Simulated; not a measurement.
# KI6: what a guessed cell relaxes into

The task: take a trial cell of KI6 to zero force and stress.

Computed with an electronic-structure code (DFT PBE, scalar-relativistic, plane waves, PAW, unless a step's input says otherwise).

## Step 1: Starting point

It takes space group Pm-3m (No. 221, cubic). Conventional cell: a = 6.586 Å, b = 6.586 Å, c = 6.586 Å, α = 90.00°, β = 90.00°, γ = 90.00°. Around I (site symmetry 4mm) lie 5 I at 2.64 to 2.79 Å.

Structure file:

```
CELL_PARAMETERS angstrom
6.58587 0.00000 0.00000
0.00000 6.58587 0.00000
0.00000 0.00000 6.58587
ATOMIC_POSITIONS crystal
K 0.50000 0.50000 0.50000
I 0.00000 0.00000 0.29920
I 0.00000 0.00000 0.70080
I 0.29920 0.00000 0.00000
I 0.70080 0.00000 0.00000
I 0.00000 0.29920 0.00000
I 0.00000 0.70080 0.00000
```

The cell is invented: species swapped into a database cell of CeB6 (Pm-3m, No. 221), with K on the Ce sites and I on the B sites. Its size is a rough estimate.

## Step 2: A first look at the guess

Input file input.yaml:

```yaml
crystal:
  lattice:
    - [6.58586542, 0.0, 0.0]
    - [0.0, 6.58586542, 0.0]
    - [0.0, 0.0, 6.58586542]
  atoms:
    - { symbol: K, position: [0.5, 0.5, 0.5] }
    - { symbol: I, position: [0.0, 0.0, 0.2992] }
    - { symbol: I, position: [0.0, 0.0, 0.7008] }
    - { symbol: I, position: [0.2992, 0.0, 0.0] }
    - { symbol: I, position: [0.7008, 0.0, 0.0] }
    - { symbol: I, position: [0.0, 0.2992, 0.0] }
    - { symbol: I, position: [0.0, 0.7008, 0.0] }
basis:
  ecutwfc: 420
kpoints:
  mp_grid: { grid: [4, 4, 4] }
hamiltonian:
  xc: pbe
scf:
  occupations: { method: gaussian, width: 0.1 }
  lower_state_search: "off"
output:
  forces: true
  stress: true
  eigenvalues: true
```

Run with:

```bash
dft run input.yaml --threads 1 --pin off --max-ram 2048MiB --backend cpu --events-out ev --progress --plain --runs-dir out
```

The program printed, cut to the lines that bear on the results:

```text
Warning: RAYON_NUM_THREADS=1 ignored (pool sized by the plan → 1); use --threads N
[...]
Pseudopotentials: kind: paw
Pseudopotential: K, paw, valence charge 9, recommended cutoff 420 eV (normal), K.paw
Pseudopotential: I, paw, valence charge 17, recommended cutoff 420 eV (normal), I.paw
Functional definition: PBE
[...]
Crystal: 7 atoms, lattice volume = 285.653 Å³
Basis set: ecut = 420 eV, 5575 PW (Γ), exchange–correlation on 90×90×90 points (8 copies of the dense FFT grid, shifted against one another)
Bands: 67, of which v1, the nominal top of the filled ones, is band 56 counted from 1 (55 counted from 0)
Symmetry: 48 space group operations
Space group: Pm-3m (ITA 221), of the structure as read, at distance tolerance 6.6e-5 Å
[...]
Free energy (F): -46602.679656 eV
[...]
E sigma→0 (E₀):  -46602.666027 eV
Entropy (-TS):   -0.027258 eV (-3.894 meV/atom)
Fermi energy:    7.389810 eV
[...]
--- Forces (eV/Å), atoms counted from 1 ---
  atom   1  K      0.00000000     0.00000000    -0.00000000
  atom   2  I      0.00000000     0.00000000     5.48787305
  atom   3  I      0.00000000     0.00000000    -5.48787305
  atom   4  I      5.48787305     0.00000000     0.00000000
  atom   5  I     -5.48787305    -0.00000000     0.00000000
  atom   6  I     -0.00000000     5.48787305     0.00000000
  atom   7  I      0.00000000    -5.48787305    -0.00000000
[...]
--- Stress (GPa, compression-positive) ---
       25.540692       0.000000       0.000000
       -0.000000      25.540692       0.000000
        0.000000       0.000000      25.540692
  P = ⅓ Tr σ = 25.5407 GPa (255.407 kbar)
--- Band table (eV; the first three rows and the last of 10) ---
[...]
```

Run time: 15 s. Hardware: 1 thread of Arm Neoverse V1, shared host; peak memory 0.53 GiB.

The probe gives pressure 25.5 GPa, largest force 5.49 eV/Å, gap on this mesh none (metal). A cheap, loose relaxation comes first.

[end of part 1 of 3]
